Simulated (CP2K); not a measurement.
# CH4ClO2Si (SMILES [CH2][Si](O)(O)Cl) at GFN2-xTB

What is the energy difference between two shapes of CH4ClO2Si at GFN2-xTB? 

The calculation is run with CP2K 2026.2.

1 further run of the same task is left out (set aside as unsound or not needed).

## Step 1: The system as given

CH4ClO2Si: 9 atoms, total charge 0, spin state doublet. As SMILES, `[CH2][Si](O)(O)Cl`. Geometry: relaxed at GFN2-xTB. This is one conformer, not always the lowest.

Bond lengths: C1–Si2 1.845 Å, Si2–O3 1.615 Å, Si2–O4 1.627 Å, Si2–Cl5 2.054 Å, C1–H6 1.075 Å, C1–H7 1.074 Å, O3–H8 0.955 Å, O4–H9 0.953 Å. Some angles: C1–Si2–O3 107.5°, C1–Si2–O4 115.3°, C1–Si2–Cl5 109.3°, O3–Si2–O4 107.6°, O3–Si2–Cl5 109.9°, O4–Si2–Cl5 107.2°, Si2–C1–H6 122.6°, Si2–C1–H7 121.8°, Si2–O3–H8 121.4°, Si2–O4–H9 121.5°.

## Step 2: Energy and gradient at GFN2-xTB

mol.inp reads:

```
&global
  project_name mol
  run_type ENERGY_FORCE
  print_level MEDIUM
&end global

&force_eval
  method Quickstep
  &dft
    multiplicity 2
    uks T
    &qs
      method XTB
      eps_default 1.0E-10
      &xtb
        gfn_type TBLITE
        &tblite
          method GFN2
        &end tblite
        check_atomic_charges F
      &end xtb
    &end qs
    &poisson
      periodic NONE
      poisson_solver ANALYTIC
    &end poisson
    &scf
      scf_guess ATOMIC
      eps_scf 1.0E-07
      max_scf 150
      added_mos 2
      &diagonalization
        algorithm STANDARD
      &end diagonalization
      &mixing
        method DIRECT_P_MIXING
        alpha 0.4
      &end mixing
      &smear ON
        method FERMI_DIRAC
        electronic_temperature [K] 300
      &end smear
    &end scf
    &print
      &moments
        periodic F
        reference COM
        max_moment 1
      &end moments
      &mo ON
        energies T
        occupation_numbers T
        ndigits 6
        &each
          qs_scf 0
        &end each
        add_last NUMERIC
      &end mo
      &hirshfeld OFF
      &end hirshfeld
    &end print
  &end dft
  &subsys
    &cell
      abc 13.1 14.1 14.3
      periodic NONE
    &end cell
    &coord
      C      5.594780     8.181495     6.004060
      Si     6.224260     7.248045     7.465440
      O      6.335130     5.694675     7.038650
      O      5.291010     7.327875     8.795350
      Cl     8.077920     7.965525     7.981750
      H      5.022080     9.086285     6.097980
      H      5.863470     7.909125     5.000820
      H      6.515970     5.013715     7.682670
      H      5.208860     8.132355     9.299180
    &end coord
  &end subsys
  &print
    &forces ON
    &end forces
  &end print
&end force_eval
```

Run with:

```sh
$ OMP_NUM_THREADS=1 cp2k.psmp -i mol.inp > mol.out 2>&1
```

Log:

```text
CP2K| version string:                                       CP2K version 2026.2
[...]
 GLOBAL| Method name                                                        CP2K
[...]
 GLOBAL| Run type                                                   ENERGY_FORCE
[...]
                             - Atoms:                                          9
[...]
                             - Spherical basis functions:                     34
[...]
 Number of electrons:                                                         16
[...]
  *** SCF run converged in    21 steps ***
[...]
  Fermi energy:                                                -0.35579879416738
[...]
 TB_DIPOLE| Moment [Debye]         -1.88183515       0.01624117       0.32789790
 TB_DIPOLE| Derivative [a.u.]       0.00000000       0.00000000       0.00000000
[...]
 ENERGY| Total FORCE_EVAL ( QS ) energy [hartree]            -18.647652514573831
 FORCES| Atomic forces [hartree/bohr]
 FORCES|   Atom     x               y               z               |f|
 FORCES|      1 -7.46329899E-04  1.75048419E-03 -2.40755560E-03   3.06879898E-03
 FORCES|      2  2.61090715E-03 -1.85868134E-03  3.02647786E-03   4.40807222E-03
 FORCES|      3 -2.19775427E-04  6.06344250E-04 -8.04053424E-05   6.49938156E-04
 FORCES|      4 -1.13030851E-04 -1.26247577E-04 -1.58655195E-04   2.32133355E-04
 FORCES|      5 -8.38912173E-04 -2.82501307E-04 -2.23239280E-04   9.12916425E-04
 FORCES|      6 -3.37385656E-04  1.20016520E-04 -2.24099649E-05   3.58796951E-04
 FORCES|      7 -1.73082626E-04 -2.43702406E-04 -2.71138442E-04   4.03564757E-04
 FORCES|      8 -7.13020661E-05 -8.26669039E-05  3.30330210E-05   1.14056925E-04
 FORCES|      9 -1.11088456E-04  1.16954577E-04  1.03892943E-04   1.91866521E-04
 FORCES| Sum    -1.85764490E-16  6.16911036E-17  1.34603700E-16
 FORCES| Total atomic force                                       2.37555033E-16
[...]
```

Wall time 0.54 s (1 thread of Arm Neoverse N1, shared host); peak memory 0.14 GiB.

## Step 3: The distorted shape at the same level

qs.inp reads:

```
&GLOBAL
  PROJECT_NAME qs
  RUN_TYPE ENERGY_FORCE
  PRINT_LEVEL MEDIUM
&END GLOBAL

&FORCE_EVAL
  METHOD QUICKSTEP
  &DFT
    CHARGE 0
    MULTIPLICITY 2
    UKS T
    &QS
      METHOD XTB
      EPS_DEFAULT 1.0E-10
      &XTB
        GFN_TYPE TBLITE
        &TBLITE
          METHOD GFN2
        &END TBLITE
        CHECK_ATOMIC_CHARGES F
      &END XTB
    &END QS
    &POISSON
      PERIODIC NONE
      POISSON_SOLVER ANALYTIC
    &END POISSON
    &SCF
      SCF_GUESS ATOMIC
      EPS_SCF 1.0E-07
      MAX_SCF 150
      ADDED_MOS 2
      &DIAGONALIZATION
        ALGORITHM STANDARD
      &END DIAGONALIZATION
      &MIXING
        METHOD DIRECT_P_MIXING
        ALPHA 0.4
      &END MIXING
      &SMEAR ON
        METHOD FERMI_DIRAC
        ELECTRONIC_TEMPERATURE [K] 300
      &END SMEAR
    &END SCF
    &PRINT
      &MOMENTS
        PERIODIC F
        REFERENCE COM
        MAX_MOMENT 1
      &END MOMENTS
      &MO ON
        ENERGIES T
        OCCUPATION_NUMBERS T
        NDIGITS 6
        &EACH
          QS_SCF 0
        &END EACH
        ADD_LAST NUMERIC
      &END MO
      &HIRSHFELD OFF
      &END HIRSHFELD
    &END PRINT
  &END DFT
  &SUBSYS
    &CELL
      ABC [angstrom] 13.2 14.1 14.4
      PERIODIC NONE
    &END CELL
    &COORD
      C      5.599582     8.167151     6.002216
      Si     6.225089     7.327326     7.427116
      O      6.411561     5.672970     7.143246
      O      5.426856     7.223721     8.925888
      Cl     8.186415     7.929176     8.039003
      H      5.013584     9.100398     6.132644
      H      5.946290     7.855253     4.999742
      H      6.511642     4.999602     7.665802
      H      5.174955     8.120851     9.400258
    &END COORD
  &END SUBSYS
  &PRINT
    &FORCES ON
    &END FORCES
  &END PRINT
&END FORCE_EVAL
```

Run with:

```sh
$ OMP_NUM_THREADS=1 cp2k.psmp qs.inp > qs.out
```

Log:

```text
CP2K| version string:                                       CP2K version 2026.2
[...]
 GLOBAL| Method name                                                        CP2K
[...]
 GLOBAL| Run type                                                   ENERGY_FORCE
[...]
                             - Atoms:                                          9
[...]
                             - Spherical basis functions:                     34
[...]
 Number of electrons:                                                         16
[...]
  *** SCF run converged in    23 steps ***
[...]
  Fermi energy:                                                -0.37604642380257
[...]
 TB_DIPOLE| Moment [Debye]         -2.70178964       0.91480767      -0.73620654
 TB_DIPOLE| Derivative [a.u.]       0.00000000       0.00000000       0.00000000
[...]
 ENERGY| Total FORCE_EVAL ( QS ) energy [hartree]            -18.612761622121468
 FORCES| Atomic forces [hartree/bohr]
 FORCES|   Atom     x               y               z               |f|
 FORCES|      1 -1.67812167E-02  2.96178047E-02 -3.95805402E-02   5.22057732E-02
 FORCES|      2  2.80043223E-02 -7.41596594E-02  7.95732867E-02   1.12320101E-01
 FORCES|      3 -2.01951054E-02  1.33673374E-01 -8.97540021E-02   1.62271975E-01
 FORCES|      4 -4.88582263E-03  6.11342657E-02 -5.29528137E-03   6.15573692E-02
 FORCES|      5 -1.55475998E-02  1.75474925E-04 -8.15922670E-03   1.75593744E-02
 FORCES|      6  1.03339116E-02 -1.63740250E-02 -9.97501002E-03   2.17807082E-02
 FORCES|      7 -9.78393474E-03  1.00496451E-02  1.52374410E-02   2.07099096E-02
 FORCES|      8  1.44055093E-02 -9.33389847E-02  8.37201406E-02   1.26209139E-01
 FORCES|      9  1.44499360E-02 -5.07778948E-02 -2.57668078E-02   5.87462649E-02
 FORCES| Sum     8.67361738E-18  1.45716772E-16 -4.16333634E-17
 FORCES| Total atomic force                                       1.51795738E-16
[...]
```

It took 0.55 s on 1 thread of Arm Neoverse N1, shared host; peak memory 0.14 GiB.

## Step 4: Summary of results

Level: GFN2-xTB.

| quantity | value |
| --- | --- |
| first shape: total energy | -18.64765 Eh |
| first shape: dipole moment (from atomic charges alone) | 1.91 D |
| first shape: HOMO energy (highest over α and β) | -10.29 eV |
| first shape: LUMO energy (lowest over α and β) | -9.08 eV |
| first shape: largest force on an atom | 0.227 eV/Å |
| distorted shape: total energy | -18.61276 Eh |
| distorted shape: dipole moment (from atomic charges alone) | 2.95 D |
| distorted shape: HOMO energy (highest over α and β) | -10.78 eV |
| distorted shape: LUMO energy (lowest over α and β) | -9.69 eV |
| distorted shape: largest force on an atom | 8.344 eV/Å |
| energy change with the atoms displaced | 0.949 eV |

In words: With the atoms displaced the energy rises by 0.95 eV (91.6 kJ/mol). The dipole (first shape) comes from point charges on the atoms alone, without atomic dipoles, so it is partial. The dipole (distorted shape) comes from point charges on the atoms alone, without atomic dipoles, so it is partial.
